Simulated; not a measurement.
**Sn3H: a trial structure relaxed**

Aim: relax Sn3H from this start, Ni3Sn (D0_19) type (P6_3/mmc, No. 194), and see where it ends.

Program: an electronic-structure code. Level of theory: DFT PBE, scalar-relativistic, plane waves, PAW. These are calculated values, not measurements.

## (1) The structure to begin with

The structure is hexagonal, space group P6_3/mmc (No. 194). The conventional cell has a = 6.239 Å, b = 6.239 Å, c = 5.008 Å, α = 90.00°, β = 90.00°, γ = 120.00°. Sn (site symmetry mm2) is surrounded by 4 H at 3.08 to 3.12 Å and 8 Sn at 3.09 to 3.13 Å. H (site symmetry -6m2) has 12 Sn at 3.08 to 3.12 Å as nearest neighbours.

As a file:

```xyz
8
Lattice="6.2394 0.0000 0.0000 -3.1197 5.4035 0.0000 0.0000 0.0000 5.0081" Properties=species:S:1:pos:R:3 pbc="T T T"
Sn    3.1197    3.5987    1.2520
Sn   -1.5567    4.5011    3.7561
Sn    1.5630    0.9024    1.2520
Sn    0.0000    1.8048    3.7561
Sn    4.6764    0.9024    1.2520
Sn    1.5567    4.5011    3.7561
H     0.0000    3.6023    1.2520
H     3.1197    1.8012    3.7561
```

## (2) A first look at the start

Input file input.yaml:

```yaml
crystal:
  lattice:
    - [6.2394189, 0.0, 0.0]
    - [-3.11970945, 5.4034952723, 0.0]
    - [0.0, 0.0, 5.0080963616]
  atoms:
    - { symbol: Sn, position: [0.833, 0.666, 0.25] }
    - { symbol: Sn, position: [0.167, 0.833, 0.75] }
    - { symbol: Sn, position: [0.334, 0.167, 0.25] }
    - { symbol: Sn, position: [0.167, 0.334, 0.75] }
    - { symbol: Sn, position: [0.833, 0.167, 0.25] }
    - { symbol: Sn, position: [0.666, 0.833, 0.75] }
    - { symbol: H, position: [0.3333333333, 0.6666666667, 0.25] }
    - { symbol: H, position: [0.6666666667, 0.3333333333, 0.75] }
basis:
  ecutwfc: 420
kpoints:
  mp_grid: { grid: [3, 3, 4] }
hamiltonian:
  xc: pbe
scf:
  occupations: { method: gaussian, width: 0.1 }
  lower_state_search: "off"
output:
  forces: true
  stress: true
  eigenvalues: true
```

Command:

```
> dft run input.yaml --threads 1 --pin off --max-ram 2560MiB --backend cpu --events-out ev --progress --plain --runs-dir out
```

Standard output, cut to the lines that bear on the results:

```text
[...]
SCF converged after 6 iterations
Free energy (F): -36173.061004 eV
[...]
E sigma→0 (E₀):  -36173.056333 eV
Entropy (-TS):   -0.009342 eV (-1.168 meV/atom)
Fermi energy:    10.389457 eV
[...]
--- Forces (eV/Å), atoms counted from 1 ---
  atom   1  Sn     0.00000000    -0.46407091     0.00000000
  atom   2  Sn     0.40189719    -0.23203545     0.00000000
  atom   3  Sn     0.40189719     0.23203545     0.00000000
  atom   4  Sn    -0.00000000     0.46407091     0.00000000
  atom   5  Sn    -0.40189719     0.23203545     0.00000000
  atom   6  Sn    -0.40189719    -0.23203545     0.00000000
  atom   7  H      0.00000000     0.00000000     0.00000000
  atom   8  H     -0.00000000    -0.00000000     0.00000000
[...]
--- Stress (GPa, compression-positive) ---
        1.660305       0.000000       0.000000
        0.000000       1.660305       0.000000
        0.000000       0.000000      11.252401
  P = ⅓ Tr σ = 4.8577 GPa (48.577 kbar)
--- Band table (eV; the first three rows and the last of 9) ---
[...]
```

Run time: 6.9 s. Hardware: 1 thread of Intel Xeon Platinum 8259CL at 2.50GHz (Skylake/Cascade Lake), shared host; peak memory 0.47 GiB.

From the probe: pressure 4.9 GPa, largest force 0.46 eV/Å, gap on this mesh none (metal). With stress or forces this large, a rough relaxation on a coarse mesh goes ahead of the careful one.

## (3) Coarse relaxation

Changes to input.yaml since step 2:

```diff
@@ -27 +27,6 @@
   eigenvalues: true
+relax:
+  adjacent_minimum: "off"
+  f_tol: 0.04
+  max_steps: 70
+  cell: { stress_tol: 0.4 }
```

Command:

```
> dft run input.yaml --threads 1 --pin off --max-ram 2560MiB --backend cpu --events-out ev --progress --plain --runs-dir out
```

Standard output:

```text
Warning: RAYON_NUM_THREADS=1 ignored (pool sized by the plan → 1); use --threads N
Engine: dft, x86_64-unknown-linux-gnu
Pseudopotentials: kind: paw
Pseudopotential: Sn, paw, valence charge 14, recommended cutoff 420 eV (normal), Sn.paw
Pseudopotential: H, paw, valence charge 1, recommended cutoff 420 eV (normal), H.paw
Functional definition: PBE
  parameter kappa = 0.804
  parameter beta = 0.06672455060314922
  exchange = pbe_x(kappa = kappa, mu = beta*pi^2/3)
  correlation = pbe_c(beta = beta)
Crystal: 8 atoms, lattice volume = 168.846 Å³
Basis set: ecut = 420 eV, 3341 PW (Γ), exchange–correlation on 90×90×72 points (8 copies of the dense FFT grid, shifted against one another)
Bands: 52, of which v1, the nominal top of the filled ones, is band 43 counted from 1 (42 counted from 0)
Symmetry: 24 space group operations
Space group: P63/mmc (ITA 194), of the structure as read, at distance tolerance 5.5e-5 Å
k-points: 9 of 36
Non-local potential: Sn, projectors of the file, l = 0: 2, l = 1: 2, l = 2: 2, l = 3: 2
Non-local potential: H, projectors of the file, l = 0: 2, l = 1: 1
PAW form: soft (Blöchl's): semilocal exchange-correlation on the pseudo side does not see the compensation charge
PAW one-centre angular grid: Sn, 590 points (default); XC on 64 Gauss nodes
PAW one-centre angular grid: H, 110 points (default); XC on 64 Gauss nodes
Initial density: superposition of atomic densities (neutral atoms: chi_scale 0, normalization atom), corrected by the library's trained network
Initial wavefunctions: pseudopotential atomic-orbital guess
Functional: x = pbe(κ = 0.804, μ = 0.2195149727645171), c = pbe(β = 0.06672455060314922)
SCF iter   1: F=—  HF=-36173.070768 eV  |F-HF|=—  |Δ(HF+E_count)|=         —  Δρ=2.64e-3  dr2=3.15e-2  ethr=1.77e-3  ⟨swp⟩=7.4  Hψ=1958  notcnv=0  defer=3
preconditioner: auto → Resta (q_TF=auto, 2.438 Å⁻¹)  ε∞=3.0  [insulator: Δε(μ)=0.254 eV  Ē_g=18.966 eV  σ=0.100 eV  W_gap=0.90  n_scr=44 (ndim 8)  ℏωp=26.5 eV  f_vac=0.000  D(μ)=1.80/eV (n_scr^D=8)  ε∞_Penn≈3.0]
SCF iter   2: F=—  HF=-36173.061528 eV  |F-HF|=—  |Δ(HF+E_count)|=   9.24e-3  Δρ=1.39e-3  dr2=3.88e-3  ethr=3.66e-5  ⟨swp⟩=2.4  Hψ=891  notcnv=0  defer=4
SCF iter   3: F=—  HF=-36173.061020 eV  |F-HF|=—  |Δ(HF+E_count)|=   5.07e-4  Δρ=4.57e-4  dr2=3.57e-4  ethr=4.51e-6  ⟨swp⟩=2.4  Hψ=681  notcnv=0  defer=4
SCF iter   4: F=—  HF=-36173.061018 eV  |F-HF|=—  |Δ(HF+E_count)|=   2.72e-6  Δρ=1.00e-4  dr2=1.67e-5  ethr=4.15e-7  ⟨swp⟩=2.2  Hψ=576  notcnv=0  defer=4
SCF iter   5: F=—  HF=-36173.061004 eV  |F-HF|=—  |Δ(HF+E_count)|=   1.33e-5  Δρ=2.40e-5  dr2=9.31e-7  ethr=1.95e-8  ⟨swp⟩=2.7  Hψ=772  notcnv=0  defer=4
SCF iter   6: F=-36173.061004 eV  HF=-36173.061004 eV  |F-HF|=2.01e-8  |Δ(HF+E_count)|=   2.68e-7  Δρ=5.64e-6  dr2=5.33e-8  ethr=1.16e-10  ⟨swp⟩=10.6  Hψ=2214  notcnv=0
SCF 1 converged in 6 iterations: F = -36173.061004 eV  dr2 = 5.33e-8
relax step   1: F+E_penalty+E_count = -36173.06100445 eV  Δ(F+E_penalty+E_count) = +0.000e0 eV  max|allowed force component| = 4.641e-1 eV/Å  Δτ_max = 0.0000 Å  P = +4.858 GPa  Ω = 168.846 Å³  (6 SCF iters, dr2 threshold 1.00e-7 eV, accepted)
Crystal: 8 atoms, lattice volume = 178.741 Å³
Basis set: ecut = 420 eV, 3509 PW (Γ), exchange–correlation on 90×90×72 points (8 copies of the dense FFT grid, shifted against one another)
Initial density: handed on by an earlier stage of this run
Initial wavefunctions: those handed on with the density
iter 1 solved again at ethr=3.41e-5 eV; its pass at ethr=3.10e-3 eV (dr2=2.93e-2 eV) is discarded
SCF iter   1: F=—  HF=-36173.405327 eV  |F-HF|=—  |Δ(HF+E_count)|=         —  Δρ=3.21e-3  dr2=2.96e-2  ethr=3.41e-5  ⟨swp⟩=1.4  Hψ=2661  notcnv=0
preconditioner: auto → Resta (q_TF=auto, 2.415 Å⁻¹)  ε∞=2.9  [insulator: Δε(μ)=0.169 eV  Ē_g=18.768 eV  σ=0.100 eV  W_gap=0.55  n_scr=46 (ndim 8)  ℏωp=25.8 eV  f_vac=0.000  D(μ)=1.46/eV (n_scr^D=8)  ε∞_Penn≈2.9]
SCF iter   2: F=—  HF=-36173.398733 eV  |F-HF|=—  |Δ(HF+E_count)|=   6.59e-3  Δρ=1.13e-3  dr2=2.43e-3  ethr=3.41e-5  ⟨swp⟩=2.7  Hψ=772  notcnv=0
SCF iter   3: F=—  HF=-36173.398670 eV  |F-HF|=—  |Δ(HF+E_count)|=   6.35e-5  Δρ=5.00e-4  dr2=3.93e-4  ethr=2.83e-6  ⟨swp⟩=2.0  Hψ=500  notcnv=0
SCF iter   4: F=—  HF=-36173.398732 eV  |F-HF|=—  |Δ(HF+E_count)|=   6.27e-5  Δρ=5.07e-5  dr2=5.34e-6  ethr=4.57e-7  ⟨swp⟩=2.0  Hψ=589  notcnv=0
SCF iter   5: F=-36173.398733 eV  HF=-36173.398734 eV  |F-HF|=3.09e-7  |Δ(HF+E_count)|=   1.32e-6  Δρ=1.57e-5  dr2=7.15e-7  ethr=9.30e-10  ⟨swp⟩=8.4  Hψ=2228  notcnv=0
SCF 2 converged in 5 iterations: F = -36173.398733 eV  dr2 = 7.15e-7
relax step   2: F+E_penalty+E_count = -36173.39873329 eV  Δ(F+E_penalty+E_count) = -3.377e-1 eV  max|allowed force component| = 2.761e-1 eV/Å  Δτ_max = 0.0411 Å  P = +0.853 GPa  Ω = 178.741 Å³  energy of the carried Pulay correction = -3.415e-3 eV  (5 SCF iters, dr2 threshold 8.00e-7 eV, accepted)
Crystal: 8 atoms, lattice volume = 180.545 Å³
Basis set: ecut = 420 eV, 3533 PW (Γ), exchange–correlation on 90×90×72 points (8 copies of the dense FFT grid, shifted against one another)
iter 1 solved again at ethr=1.88e-6 eV; its pass at ethr=3.10e-3 eV (dr2=1.62e-3 eV) is discarded
SCF iter   1: F=—  HF=-36173.438175 eV  |F-HF|=—  |Δ(HF+E_count)|=         —  Δρ=9.00e-4  dr2=1.61e-3  ethr=1.88e-6  ⟨swp⟩=2.2  Hψ=2581  notcnv=0
preconditioner: auto → Resta (q_TF=auto, 2.411 Å⁻¹)  ε∞=2.9  [insulator: Δε(μ)=0.198 eV  Ē_g=18.728 eV  σ=0.100 eV  W_gap=0.52  n_scr=46 (ndim 8)  ℏωp=25.6 eV  f_vac=0.000  D(μ)=0.92/eV (n_scr^D=0)  ε∞_Penn≈2.9]
SCF iter   2: F=—  HF=-36173.437962 eV  |F-HF|=—  |Δ(HF+E_count)|=   2.13e-4  Δρ=3.85e-4  dr2=1.61e-4  ethr=1.88e-6  ⟨swp⟩=2.0  Hψ=497  notcnv=0
SCF iter   3: F=—  HF=-36173.437984 eV  |F-HF|=—  |Δ(HF+E_count)|=   2.20e-5  Δρ=1.78e-4  dr2=3.71e-5  ethr=1.87e-7  ⟨swp⟩=1.0  Hψ=468  notcnv=0
SCF iter   4: F=-36173.437997 eV  HF=-36173.437997 eV  |F-HF|=8.23e-9  |Δ(HF+E_count)|=   1.28e-5  Δρ=1.27e-5  dr2=2.38e-7  ethr=9.30e-10  ⟨swp⟩=6.1  Hψ=2259  notcnv=0
SCF 3 converged in 4 iterations: F = -36173.437997 eV  dr2 = 2.38e-7
relax step   3: F+E_penalty+E_count = -36173.43799692 eV  Δ(F+E_penalty+E_count) = -3.926e-2 eV  max|allowed force component| = 9.309e-2 eV/Å  Δτ_max = 0.0200 Å  P = +0.395 GPa  Ω = 180.545 Å³  energy of the carried Pulay correction = -4.017e-3 eV  (4 SCF iters, dr2 threshold 8.00e-7 eV, accepted)
Crystal: 8 atoms, lattice volume = 181.981 Å³
Basis set: ecut = 420 eV, 3545 PW (Γ), exchange–correlation on 90×90×72 points (8 copies of the dense FFT grid, shifted against one another)
iter 1 solved again at ethr=7.53e-7 eV; its pass at ethr=3.10e-3 eV (dr2=6.48e-4 eV) is discarded
SCF iter   1: F=—  HF=-36173.444490 eV  |F-HF|=—  |Δ(HF+E_count)|=         —  Δρ=5.90e-4  dr2=7.02e-4  ethr=7.53e-7  ⟨swp⟩=3.1  Hψ=2674  notcnv=0
preconditioner: auto → Resta (q_TF=auto, 2.408 Å⁻¹)  ε∞=2.9  [insulator: Δε(μ)=0.244 eV  Ē_g=18.709 eV  σ=0.100 eV  W_gap=0.56  n_scr=46 (ndim 8)  ℏωp=25.5 eV  f_vac=0.000  D(μ)=0.90/eV (n_scr^D=0)  ε∞_Penn≈2.9]
SCF iter   2: F=—  HF=-36173.444388 eV  |F-HF|=—  |Δ(HF+E_count)|=   1.02e-4  Δρ=2.36e-4  dr2=6.35e-5  ethr=7.53e-7  ⟨swp⟩=2.0  Hψ=509  notcnv=0
SCF iter   3: F=—  HF=-36173.444398 eV  |F-HF|=—  |Δ(HF+E_count)|=   9.90e-6  Δρ=1.10e-4  dr2=1.44e-5  ethr=7.39e-8  ⟨swp⟩=1.0  Hψ=468  notcnv=0
SCF iter   4: F=-36173.444402 eV  HF=-36173.444402 eV  |F-HF|=5.82e-8  |Δ(HF+E_count)|=   4.66e-6  Δρ=1.19e-5  dr2=2.29e-7  ethr=9.30e-10  ⟨swp⟩=6.2  Hψ=2245  notcnv=0
SCF 4 converged in 4 iterations: F = -36173.444402 eV  dr2 = 2.29e-7
relax step   4: F+E_penalty+E_count = -36173.44440219 eV  Δ(F+E_penalty+E_count) = -6.405e-3 eV  max|allowed force component| = 1.094e-2 eV/Å  Δτ_max = 0.0113 Å  P = +0.082 GPa  Ω = 181.981 Å³  energy of the carried Pulay correction = -4.491e-3 eV  (4 SCF iters, dr2 threshold 8.00e-7 eV, accepted)
Initial wavefunctions: pseudopotential atomic-orbital guess (no wavefunctions were taken with the density)
iter 1 solved again at ethr=5.39e-7 eV; its pass at ethr=3.10e-3 eV (dr2=4.64e-4 eV) is discarded
SCF iter   1: F=—  HF=-36173.449455 eV  |F-HF|=—  |Δ(HF+E_count)|=         —  Δρ=1.59e-4  dr2=5.17e-6  ethr=5.39e-7  ⟨swp⟩=3.0  Hψ=2850  notcnv=0
preconditioner: auto → Resta (q_TF=auto, 2.408 Å⁻¹)  ε∞=2.9  [insulator: Δε(μ)=0.239 eV  Ē_g=18.705 eV  σ=0.100 eV  W_gap=0.54  n_scr=46 (ndim 8)  ℏωp=25.5 eV  f_vac=0.000  D(μ)=0.85/eV (n_scr^D=0)  ε∞_Penn≈2.9]
SCF iter   2: F=—  HF=-36173.449603 eV  |F-HF|=—  |Δ(HF+E_count)|=   1.49e-4  Δρ=7.89e-5  dr2=9.92e-7  ethr=6.01e-9  ⟨swp⟩=2.0  Hψ=856  notcnv=0
SCF iter   3: F=—  HF=-36173.449650 eV  |F-HF|=—  |Δ(HF+E_count)|=   4.69e-5  Δρ=2.16e-5  dr2=1.05e-7  ethr=1.15e-9  ⟨swp⟩=2.0  Hψ=592  notcnv=0
SCF iter   4: F=-36173.449653 eV  HF=-36173.449653 eV  |F-HF|=3.94e-9  |Δ(HF+E_count)|=   3.01e-6  Δρ=1.26e-6  dr2=2.78e-9  ethr=5.95e-12  ⟨swp⟩=5.8  Hψ=2138  notcnv=0
SCF 5 converged in 4 iterations: F = -36173.449653 eV  dr2 = 2.78e-9
relax step   5: F+E_penalty+E_count = -36173.44965326 eV  Δ(F+E_penalty+E_count) = -5.251e-3 eV  max|allowed force component| = 1.039e-2 eV/Å  Δτ_max = 0.0000 Å  P = +0.086 GPa  Ω = 181.981 Å³  stress off target by 1.05e-1 GPa  SCF on the basis re-selected at this cell (its energy is not comparable with the rows above)  (4 SCF iters)
basis re-selected at this cell: Δ(F+E_penalty+E_count) = -5.251e-3 eV, ΔP = +0.004 GPa vs the last step (what re-selecting the basis moved, of the pressure what is left beyond the Pulay correction that the steps carried, after the strain that the cell walked since its last selection, with what the two solves' SCF thresholds leave and, on support functions, any second-order correction that the steps lacked; it is no measure of the basis error at this ecutwfc). This SCF's stress stands 1.05e-1 GPa from its target on what of the cell is left free (relax.cell.stress_tol is 4.00e-1 GPa) and its largest allowed force component is 1.04e-2 eV/Å (relax.f_tol is 4.00e-2 eV/Å): within both
SCF converged after 4 iterations
Free energy (F): -36173.449653 eV
Harris-Foulkes:  -36173.449653 eV  (|F-HF|=3.94e-9)
Internal energy: -36173.445386 eV  (E = F + TS)
E sigma→0 (E₀):  -36173.447520 eV
Entropy (-TS):   -0.004267 eV (-0.533 meV/atom)
Fermi energy:    9.368953 eV
--- Per-component energies (eV) ---
  E_band       = -602.150572
  E_kinetic    = 1138.179566
  E_local      = -5768.448927  (includes V_loc(G=0)·N_el)
  E_nonlocal   = -193.245793
  E_hartree    = 3469.875545
  E_xc         = -2312.013604
  E_vxc        = -597.031183  (∫ρ·V_xc dr)
  E_paw        = -24811.767642  (= ΣΔE_a)
  E_vpaw       = -2121.351810  (= ΣTr[D̂ρ^β])
  E_aug_tail   = -0.001865  (compensation charges beyond the density's cutoff)
  E_ewald      = -7696.022667
  E_smearing   = -0.004267  (= −TS)
  E_closure    = -0.000000  (closes the sum)
  Σ components = -36173.449653   (vs F -36173.449653, Δ=0.00e0)
--- Forces (eV/Å), atoms counted from 1 ---
  atom   1  Sn     0.00000000    -0.01038557     0.00000000
  atom   2  Sn     0.00899417    -0.00519279     0.00000000
  atom   3  Sn     0.00899417     0.00519279     0.00000000
  atom   4  Sn    -0.00000000     0.01038557     0.00000000
  atom   5  Sn    -0.00899417     0.00519279     0.00000000
  atom   6  Sn    -0.00899417    -0.00519279     0.00000000
  atom   7  H      0.00000000     0.00000000     0.00000000
  atom   8  H      0.00000000    -0.00000000     0.00000000
  max |Σ_I F_I| component: 1.23e-17 eV/Å
--- Stress (GPa, compression-positive) ---
        0.105380       0.000000       0.000000
        0.000000       0.105380       0.000000
        0.000000       0.000000       0.046982
  P = ⅓ Tr σ = 0.0859 GPa (0.859 kbar)
--- Band table (eV; the first three rows and the last of 9) ---
  k-point 0: bands = ["-12.3837", "-12.3591", "-12.3591", "-12.3168", "-12.3026", "-12.3026", "-12.3020", "-12.2443", "-12.2443", "-12.2392", "-12.2170", "-12.2050", "-12.2050", "-12.1867", "-12.1593", "-12.1383", "-12.1383", "-12.1344", "-12.1344", "-12.0929", "-12.0929", "-12.0855", "-12.0855", "-12.0751", "-12.0751", "-12.0380", "-12.0141", "-12.0139", "-12.0139", "-11.9990", "-1.6224", "2.3391", "2.7665", "2.7665", "4.4128", "4.4128", "4.4734", "5.2813", "5.9375", "8.4036", "8.5118", "8.5118", "8.8441", "9.1214", "9.1214", "9.3610", "9.3610", "11.8444", "11.8444", "12.5392", "13.2206", "13.2570"]
  k-point 1: bands = ["-12.3737", "-12.3525", "-12.3525", "-12.3266", "-12.3134", "-12.3134", "-12.2999", "-12.2495", "-12.2495", "-12.2271", "-12.2183", "-12.2183", "-12.2110", "-12.1932", "-12.1438", "-12.1341", "-12.1341", "-12.1307", "-12.1307", "-12.0932", "-12.0932", "-12.0900", "-12.0900", "-12.0707", "-12.0617", "-12.0617", "-12.0092", "-12.0067", "-12.0067", "-12.0005", "-1.2914", "1.1953", "3.0731", "3.0731", "4.4779", "4.4779", "4.7402", "5.3172", "6.7587", "6.7587", "7.5794", "7.9364", "8.0588", "8.0588", "8.0618", "11.7167", "11.7167", "13.0747", "13.3947", "13.3947", "13.6559", "14.5465"]
  k-point 2: bands = ["-12.3500", "-12.3500", "-12.3351", "-12.3351", "-12.3351", "-12.3351", "-12.2757", "-12.2757", "-12.2410", "-12.2410", "-12.2410", "-12.2410", "-12.1560", "-12.1560", "-12.1420", "-12.1420", "-12.1318", "-12.1318", "-12.1318", "-12.1318", "-12.0960", "-12.0960", "-12.0960", "-12.0960", "-12.0205", "-12.0205", "-12.0205", "-12.0205", "-12.0043", "-12.0043", "-0.3137", "-0.3137", "3.8983", "3.8983", "3.8983", "3.8983", "5.3087", "5.3087", "6.6652", "6.6652", "6.6652", "6.6652", "7.1794", "7.1794", "11.0726", "11.0726", "14.3546", "14.3546", "14.3546", "14.3546", "14.7941", "14.7941"]
  k-point 8: bands = ["-12.2948", "-12.2948", "-12.2913", "-12.2913", "-12.2474", "-12.2474", "-12.2404", "-12.2404", "-12.2222", "-12.2222", "-12.2014", "-12.2014", "-12.1714", "-12.1714", "-12.1619", "-12.1619", "-12.1525", "-12.1525", "-12.1353", "-12.1353", "-12.1301", "-12.1301", "-12.1233", "-12.1233", "-12.1001", "-12.1001", "-12.0702", "-12.0702", "-12.0413", "-12.0413", "0.8216", "0.8216", "1.2224", "1.2224", "2.7629", "2.7629", "6.7127", "6.7127", "7.5011", "7.5011", "8.4636", "8.4636", "10.8316", "10.8316", "11.7340", "11.7340", "11.8811", "11.8811", "12.2876", "12.2876", "12.4552", "12.4552"]
--- Relaxed structure (4 steps of the walk, 4 accepted, 1 SCFs on fresh bases) ---
  F+E_penalty+E_count = -36173.44965326 eV   max|allowed force component| = 1.039e-2 eV/Å   (the final SCF, on the basis selected at the relaxed cell)
  cell:  # Å, volume = 181.9811 Å³
    - [6.261889736689937, 0.0, 0.0]
    - [-3.1309448683449683, 5.4229555876705335, 0.0]
    - [0.0, 0.0, 5.359012646151528]
  atoms:
    - { symbol: Sn, position: [0.8320977021111275, 0.6641954042222551, 0.25] }
    - { symbol: Sn, position: [0.1679022978888726, 0.8320977021111277, 0.7500000000000001] }
    - { symbol: Sn, position: [0.3358045957777449, 0.16790229788887248, 0.25] }
    - { symbol: Sn, position: [0.16790229788887248, 0.33580459577774496, 0.7500000000000001] }
    - { symbol: Sn, position: [0.8320977021111274, 0.16790229788887248, 0.25] }
    - { symbol: Sn, position: [0.6641954042222551, 0.8320977021111277, 0.7500000000000001] }
    - { symbol: H, position: [0.3333333333333333, 0.6666666666666667, 0.25] }
    - { symbol: H, position: [0.6666666666666667, 0.3333333333333333, 0.7500000000000001] }
```

Wall time 37 s (1 thread of Intel Xeon Platinum 8259CL at 2.50GHz (Skylake/Cascade Lake), shared host); peak memory 0.49 GiB.

Step by step:

| step | E - E(step 1) (eV/cell) | largest force component (eV/Å) | pressure (GPa) | volume (Å³) |
| --- | --- | --- | --- | --- |
| 1 | 0.0000 | 0.4641 | 4.86 | 168.85 |
| 2 | -0.3377 | 0.2761 | 0.85 | 178.74 |
| 3 | -0.3770 | 0.0931 | 0.40 | 180.55 |
| 4 | -0.3834 | 0.0109 | 0.08 | 181.98 |
| 5 | -0.3886 | 0.0104 | 0.09 | 181.98 |

Step 1 is the start. Step 5 repeats the geometry before it on a plane-wave basis chosen anew for that cell, so its energy need not be comparable with the rows above.

|  | before | after | change |
| --- | --- | --- | --- |
| a (Å) | 6.239 | 6.262 | +0.4 % |
| b (Å) | 6.239 | 6.262 | +0.4 % |
| c (Å) | 5.008 | 5.359 | +7.0 % |
| volume (Å³/atom) | 21.11 | 22.75 | +7.8 % |
| shortest distance (Å) | 3.082 | 3.108 | +0.8 % |
| space group (0.01 Å) | P6_3/mmc | P6_3/mmc | same |

The run keeps the 24 symmetry operations of the start, so it could not have lowered the symmetry.

[end of part 1 of 3]
